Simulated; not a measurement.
**MgNi3P (element-swapped structure): how the settings move a single-point run**

Aim: see which settings change the result for MgNi3P (element-swapped structure), by how much, and at what cost.

Method: reference: DFT r2SCAN, plane waves, PAW, scalar-relativistic, no spin polarisation.

### Step 1. The starting structure

It takes space group Pm-3m (No. 221, cubic). Conventional cell: a = 4.030 Å, b = 4.030 Å, c = 4.030 Å, α = 90.00°, β = 90.00°, γ = 90.00°. Around Mg (site symmetry m-3m) lie 12 Ni at 2.85 Å. Around P (site symmetry m-3m) lie 6 Ni at 2.02 Å. Ni (site symmetry 4/mmm) is surrounded by 2 P at 2.02 Å.

Structure file:

```cif
data_structure
_symmetry_space_group_name_H-M 'P 1'
_symmetry_Int_Tables_number 1
_cell_length_a 4.0303
_cell_length_b 4.0303
_cell_length_c 4.0303
_cell_angle_alpha 90.000
_cell_angle_beta 90.000
_cell_angle_gamma 90.000
_cell_volume 65.46
loop_
_atom_site_label
_atom_site_type_symbol
_atom_site_fract_x
_atom_site_fract_y
_atom_site_fract_z
_atom_site_occupancy
Mg1 Mg 0.00000 0.00000 0.00000 1
P1 P 0.50000 0.50000 0.50000 1
Ni1 Ni 0.00000 0.50000 0.50000 1
Ni2 Ni 0.50000 0.00000 0.50000 1
Ni3 Ni 0.50000 0.50000 0.00000 1
```

### Step 2. Baseline

File input.yaml:

```yaml
crystal:
  lattice:
    - [4.03025973, 0.0, 0.0]
    - [0.0, 4.03025973, 0.0]
    - [0.0, 0.0, 4.03025973]
  atoms:
    - { symbol: Mg, position: [0.0, 0.0, 0.0] }
    - { symbol: P, position: [0.5, 0.5, 0.5] }
    - { symbol: Ni, position: [0.0, 0.5, 0.5] }
    - { symbol: Ni, position: [0.5, 0.0, 0.5] }
    - { symbol: Ni, position: [0.5, 0.5, 0.0] }
  symmetry: { tolerance: 0.0003 }
kpoints:
  mp_grid: { grid: [5, 5, 5], shift: [0, 0, 0] }
magnetization:
  spin_polarized: false
scf:
  occupations: { method: tetrahedron }
hamiltonian:
  pseudopotentials: { kind: paw }
  xc: r2scan
basis:
  ecutwfc: 500
output:
  forces: true
  stress: true
  eigenvalues: true
```

Command:

```sh
$ dft run input.yaml --threads 1 --pin off --max-ram 2560MiB --backend cpu --events-out ev --progress --plain --runs-dir out
```

The log of the run (excerpt; [...] marks lines left out):

```text
Warning: output.forces, output.stress, relax.cell or npt_langevin: where a Kohn–Sham band that disperses or a degenerate level is filled in part under the method tetrahedron, the forces or the stress that this run publishes need not agree with its energy (scf.occupations.method in the [...]
Warning: RAYON_NUM_THREADS=1 ignored (pool sized by the plan → 1); use --threads N
band count auto-derived: 43 (N_el = 69.0; filled up to band 35; 42 by the electrons, moments and atoms)
[...]
Pseudopotentials: kind: paw
Pseudopotential: Mg, paw, valence charge 10, recommended cutoff 500 eV (meta_gga), Mg.paw
Pseudopotential: P, paw, valence charge 5, recommended cutoff 500 eV (meta_gga), P.paw
Pseudopotential: Ni, paw, valence charge 18, recommended cutoff 500 eV (meta_gga), Ni.paw
Functional definition: r2SCAN
[...]
Crystal: 5 atoms, lattice volume = 65.463 Å³
Basis set: ecut = 500 eV, 1647 PW (Γ), exchange–correlation on 120×120×120 points (64 copies of the dense FFT grid, shifted against one another)
Bands: 43, of which v1, the nominal top of the filled ones, is band 35 counted from 1 (34 counted from 0)
Symmetry: 48 space group operations
Space group: Pm-3m (ITA 221), of the structure as read, at distance tolerance 1.2e-3 Å
k-points: 10 of 125
[...]
SCF iter   1: F=—  HF=-20221.965740 eV  |F-HF|=—  |Δ(HF+E_count)|=         —  Δρ=2.51e-2  dr2=2.78e-1  dr2_τ=2.04e-1  ethr=1.77e-3  ⟨swp⟩=6.6  Hψ=1813  notcnv=0
[...]
SCF iter  10: F=-20222.155624 eV  HF=-20222.155624 eV  |F-HF|=1.06e-8  |Δ(HF+E_count)|=   9.32e-7  Δρ=6.30e-6  dr2=1.95e-8  dr2_τ=2.60e-10  ethr=1.45e-10  ⟨swp⟩=8.7  Hψ=2023  notcnv=0
[...]
SCF converged after 10 iterations
Stability not checked: this state was not tested for a lower state beside it, because cold or Methfessel-Paxton smearing, or corrected tetrahedra, fill the levels in a way that the test cannot read (fill_not_monotonic; see scf.lower_state_search)
Free energy (F): -20222.155624 eV
[...]
E sigma→0 (E₀):  -20222.155624 eV
Entropy (-TS):   0.002782 eV (0.556 meV/atom)
Fermi energy:    13.358637 eV
[...]
--- Forces (eV/Å), atoms counted from 1 ---
  atom   1  Mg    -0.00000000     0.00000000     0.00000000
  atom   2  P      0.00000000     0.00000000     0.00000000
  atom   3  Ni     0.00000000     0.00000000     0.00000000
  atom   4  Ni    -0.00000000    -0.00000000     0.00000000
  atom   5  Ni     0.00000000     0.00000000    -0.00000000
[...]
--- Stress (GPa, compression-positive) ---
       11.879617       0.000000       0.000000
       -0.000000      11.879617       0.000000
        0.000000       0.000000      11.879617
  P = ⅓ Tr σ = 11.8796 GPa (118.796 kbar)
--- Band table (eV; the first three rows and the last of 10) ---
[...]
```

Run time: 4.7 s. Hardware: 1 thread of Arm Neoverse V2, shared host; peak memory 0.44 GiB.

### Step 3. Variant: occupations.method tetrahedron_uncorrected, preconditioner resta, hubbard.sites [{species: Ni, l: d, u_eff: 8.0}], hubbard.double_counting fll

Changes to input.yaml since step 2:

```diff
@@ -17,3 +17,4 @@
 scf:
-  occupations: { method: tetrahedron }
+  occupations: { method: tetrahedron_uncorrected }
+  mixing: { preconditioner: resta }
 hamiltonian:
@@ -21,2 +22,3 @@
   xc: r2scan
+  hubbard: { sites: [{ species: Ni, l: d, u_eff: 8.0 }], double_counting: fll }
 basis:
@@ -27 +29,5 @@
   eigenvalues: true
+  write_density: true
+  write_potential: true
+  elf: true
+  volumetric_format: npy
```

Command:

```sh
$ dft run input.yaml --threads 1 --pin off --max-ram 2560MiB --backend cpu --events-out ev --progress --plain --runs-dir out
```

The log of the run:

```text
Warning: RAYON_NUM_THREADS=1 ignored (pool sized by the plan → 1); use --threads N
Mg: projections on atomic orbitals take those of the free atom [He] 2s2 2p6 3s2, of charge +0.00 (hamiltonian.pseudopotentials.projection_atoms); the dataset's partial waves leave at most 2.0e-8 of an orbital's norm unspanned inside its sphere
P: projections on atomic orbitals take those of the free atom [Ne] 3s2 3p3, of charge +0.00 (hamiltonian.pseudopotentials.projection_atoms); the dataset's partial waves leave at most 1.0e-7 of an orbital's norm unspanned inside its sphere
Ni: projections on atomic orbitals take those of the free atom [Ne] 3s2 3p6 3d8 4s2, of charge +0.00 (hamiltonian.pseudopotentials.projection_atoms); the dataset's partial waves leave at most 1.6e-6 of an orbital's norm unspanned inside its sphere
band count auto-derived: 43 (N_el = 69.0; filled up to band 35; 42 by the electrons, moments and atoms)
Engine: dft, aarch64-unknown-linux-gnu
[... 5 set-up lines as earlier in the session ...]
  parameter k0 = 0.174
  parameter k1 = 0.065
  parameter a1 = 4.9479
  exchange = r2scan_x(k0 = k0, k1 = k1, a1 = a1)
  correlation = r2scan_c
Crystal: 5 atoms, lattice volume = 65.463 Å³
Basis set: ecut = 500 eV, 1647 PW (Γ), exchange–correlation on 120×120×120 points (64 copies of the dense FFT grid, shifted against one another)
Bands: 43, of which v1, the nominal top of the filled ones, is band 35 counted from 1 (34 counted from 0)
[... 2 set-up lines as earlier in the session ...]
k-points: 10 of 125
Non-local potential: Mg, projectors of the file, l = 0: 3, l = 1: 2, l = 2: 1
Non-local potential: P, projectors of the file, l = 0: 2, l = 1: 2, l = 2: 2
Non-local potential: Ni, projectors of the file, l = 0: 3, l = 1: 2, l = 2: 3, l = 3: 1
PAW form: soft (Blöchl's): semilocal exchange-correlation on the pseudo side does not see the compensation charge
PAW frozen core: Mg, regenerated for the run's functional (the file was generated under x = pbe(κ = 0.804, μ = 0.2195149727645171), c = pbe(β = 0.06672455060314922))
PAW frozen core: P, regenerated for the run's functional (the file was generated under x = pbe(κ = 0.804, μ = 0.2195149727645171), c = pbe(β = 0.06672455060314922))
PAW frozen core: Ni, regenerated for the run's functional (the file was generated under x = pbe(κ = 0.804, μ = 0.2195149727645171), c = pbe(β = 0.06672455060314922))
PAW one-centre angular grid: Mg, 302 points (default); XC on 224 Gauss nodes
PAW one-centre angular grid: P, 302 points (default); XC on 160 Gauss nodes
PAW one-centre angular grid: Ni, 590 points (default); XC on 160 Gauss nodes
Initial density: superposition of atomic densities (chi_scale 0.1, normalization cell, long waves kept (reshape's long-wave potential 0.00 eV rms))
Initial wavefunctions: pseudopotential atomic-orbital guess
Functional: x = r2scan, c = r2scan; τ floored in thin density (d = 2e-4 eV/Å³)
SCF iter   1: F=—  HF=-20213.926798 eV  |F-HF|=—  |Δ(HF+E_count)|=         —  Δρ=2.07e-1  dr2=2.02e1  dr2_τ=2.94e-1  ethr=3.10e-3  ⟨swp⟩=6.2  Hψ=1767  notcnv=0
preconditioner: resta → none: no Penn estimate of ε∞ (the spectrum reads as a metal's or leaves no empty band), so the residual is mixed unfiltered; type scf.mixing.eps_inf to filter at a value of your own  [metal: no gap  ℏωp=27.9 eV]
SCF iter   2: F=—  HF=-20219.913983 eV  |F-HF|=—  |Δ(HF+E_count)|=    5.99e0  Δρ=3.13e-1  dr2=3.96e1  dr2_τ=2.12e-1  ethr=3.10e-3  ⟨swp⟩=4.1  Hψ=1159  notcnv=0  defer=22
SCF iter   3: F=—  HF=-20212.498159 eV  |F-HF|=—  |Δ(HF+E_count)|=    7.42e0  Δρ=3.04e-2  dr2=1.87e-1  dr2_τ=3.13e-2  ethr=3.10e-3  ⟨swp⟩=4.1  Hψ=1042  notcnv=0  defer=24
SCF iter   4: F=—  HF=-20212.973099 eV  |F-HF|=—  |Δ(HF+E_count)|=   4.75e-1  Δρ=2.97e-2  dr2=5.21e-1  dr2_τ=1.03e-2  ethr=2.71e-4  ⟨swp⟩=3.5  Hψ=1002  notcnv=0  defer=24
SCF iter   5: F=—  HF=-20212.918751 eV  |F-HF|=—  |Δ(HF+E_count)|=   5.43e-2  Δρ=3.64e-3  dr2=7.99e-3  dr2_τ=1.07e-4  ethr=2.71e-4  ⟨swp⟩=3.0  Hψ=688  notcnv=0  defer=24
SCF iter   6: F=—  HF=-20212.918068 eV  |F-HF|=—  |Δ(HF+E_count)|=   6.83e-4  Δρ=1.60e-3  dr2=1.98e-3  dr2_τ=1.47e-5  ethr=1.16e-5  ⟨swp⟩=2.6  Hψ=681  notcnv=0  defer=24
SCF iter   7: F=—  HF=-20212.917804 eV  |F-HF|=—  |Δ(HF+E_count)|=   2.65e-4  Δρ=6.43e-4  dr2=2.29e-4  dr2_τ=2.86e-6  ethr=2.87e-6  ⟨swp⟩=3.0  Hψ=691  notcnv=0  defer=24
SCF iter   8: F=—  HF=-20212.917792 eV  |F-HF|=—  |Δ(HF+E_count)|=   1.18e-5  Δρ=1.82e-4  dr2=1.92e-5  dr2_τ=1.46e-7  ethr=3.31e-7  ⟨swp⟩=2.2  Hψ=575  notcnv=0  defer=24
SCF iter   9: F=—  HF=-20212.917789 eV  |F-HF|=—  |Δ(HF+E_count)|=   3.25e-6  Δρ=3.04e-5  dr2=8.42e-7  dr2_τ=8.74e-9  ethr=2.79e-8  ⟨swp⟩=3.0  Hψ=719  notcnv=0  defer=24
SCF iter  10: F=-20212.917788 eV  HF=-20212.917788 eV  |F-HF|=2.34e-9  |Δ(HF+E_count)|=   1.28e-7  Δρ=3.02e-6  dr2=3.74e-9  dr2_τ=6.80e-11  ethr=1.45e-10  ⟨swp⟩=12.7  Hψ=3673  notcnv=0
SCF 1 converged in 10 iterations: F = -20212.917788 eV  dr2 = 3.74e-9
SCF converged after 10 iterations
Free energy (F): -20212.917788 eV
Harris-Foulkes:  -20212.917788 eV  (|F-HF|=2.34e-9)
Internal energy: -20212.916522 eV  (E = F + TS)
E sigma→0 (E₀):  -20212.917788 eV
Entropy (-TS):   -0.001266 eV (-0.253 meV/atom)
Fermi energy:    12.556444 eV
--- Per-component energies (eV) ---
  E_band       = -1470.410811
  E_kinetic    = 1026.740223
  E_local      = -14201.218792  (includes V_loc(G=0)·N_el)
  E_nonlocal   = 2100.904387
  E_hartree    = 5970.160760
  E_xc         = -323.496329
  E_vxc        = -459.580835  (∫ρ·V_xc dr)
  E_hubbard    = 8.149253  (on-site DFT+U / exact-exchange correction)
  E_vhub       = -94.690002  (the Hubbard potential's part of the band-sum identity)
  E_paw        = -5850.111219  (= ΣΔE_a)
  E_vpaw       = -1815.753373  (= ΣTr[D̂ρ^β])
  E_aug_tail   = 0.000681  (compensation charges beyond the density's cutoff)
  E_vtau       = 32.859732  (kinetic-family band-sum trace: ∫τ·v_τ [+ j·A + Jᵃ·Aᵃ] dr)
  E_ewald      = -8943.028229
  E_core_change = -1.017256  (= ΣΔE_core)
  E_smearing   = -0.001266  (= −TS)
  E_closure    = 0.000000  (closes the sum)
  Σ components = -20212.917788   (vs F -20212.917788, Δ=0.00e0)
--- Forces (eV/Å), atoms counted from 1 ---
  atom   1  Mg    -0.00000000     0.00000000    -0.00000000
  atom   2  P     -0.00000000     0.00000000    -0.00000000
  atom   3  Ni     0.00000000    -0.00000000    -0.00000000
  atom   4  Ni     0.00000000    -0.00000000    -0.00000000
  atom   5  Ni     0.00000000     0.00000000    -0.00000000
  max |Σ_I F_I| component: 1.85e-28 eV/Å
--- Stress (GPa, compression-positive) ---
       10.541671       0.000000       0.000000
        0.000000      10.541671       0.000000
        0.000000       0.000000      10.541671
  P = ⅓ Tr σ = 10.5417 GPa (105.417 kbar)
--- Band table (eV; the first three rows and the last of 10) ---
  k-point 0: bands = ["-91.6772", "-91.6739", "-91.6739", "-66.1095", "-51.1745", "-51.1745", "-51.1745", "-50.4579", "-50.4579", "-50.4579", "-50.4531", "-50.4531", "-50.4531", "-31.2069", "-31.2069", "-31.2069", "-1.3269", "6.7779", "7.4852", "7.4852", "7.4852", "8.3449", "8.3449", "9.3085", "9.3085", "9.3516", "9.3516", "9.3516", "9.6633", "9.6633", "9.6633", "10.3992", "10.3992", "10.3992", "10.4759", "16.1238", "16.7882", "16.7882", "18.8762", "18.8762", "18.8762", "23.8770", "23.8770"]
  k-point 1: bands = ["-91.6768", "-91.6738", "-91.6737", "-66.1094", "-51.1750", "-51.1745", "-51.1745", "-50.4582", "-50.4576", "-50.4576", "-50.4538", "-50.4538", "-50.4534", "-31.2073", "-31.2071", "-31.2071", "-1.0864", "6.7929", "7.4823", "7.4823", "7.5475", "7.6370", "8.4666", "8.5218", "8.7597", "8.7597", "9.3186", "9.5957", "9.7135", "9.7135", "10.0622", "10.3551", "10.3994", "11.1609", "11.1609", "16.2615", "17.0001", "17.0272", "18.7842", "18.7842", "19.6567", "21.6225", "22.1966"]
  k-point 2: bands = ["-91.6760", "-91.6737", "-91.6733", "-66.1092", "-51.1758", "-51.1744", "-51.1744", "-50.4587", "-50.4568", "-50.4568", "-50.4551", "-50.4551", "-50.4537", "-31.2081", "-31.2074", "-31.2074", "-0.6179", "5.6514", "7.5058", "7.5058", "7.6585", "7.8765", "8.2498", "8.2498", "8.4040", "8.8980", "9.3343", "9.4760", "9.6707", "9.6707", "9.7435", "10.0693", "10.3998", "12.1463", "12.1463", "16.0864", "17.1572", "17.6891", "18.1647", "18.1647", "19.3360", "21.9235", "21.9235"]
  k-point 9: bands = ["-91.6744", "-91.6741", "-91.6741", "-66.1117", "-51.2090", "-51.1587", "-51.1587", "-50.4710", "-50.4707", "-50.4707", "-50.4416", "-50.4416", "-50.4412", "-31.2078", "-31.2077", "-31.2077", "1.0222", "5.1853", "5.1853", "5.3561", "7.7842", "8.9562", "8.9562", "9.1440", "9.2035", "9.2731", "9.2731", "9.6403", "9.6403", "10.0030", "10.0030", "10.3632", "10.5752", "12.0383", "12.0383", "13.8490", "13.8490", "14.3549", "17.5710", "22.2681", "22.2681", "22.6394", "25.3506"]
Occupation matrices written to <dir>
```

It took 6.5 s on 1 thread of Arm Neoverse V2, shared host; peak memory 0.46 GiB.

Changing the smearing, mixing and Hubbard U moves the energy by +1.85 eV/atom (σ→0 values), and the pressure goes from 11.9 to 10.5 GPa. The U term adds an energy of its own, so the shift says nothing about which run is better.

[end of part 1 of 2]
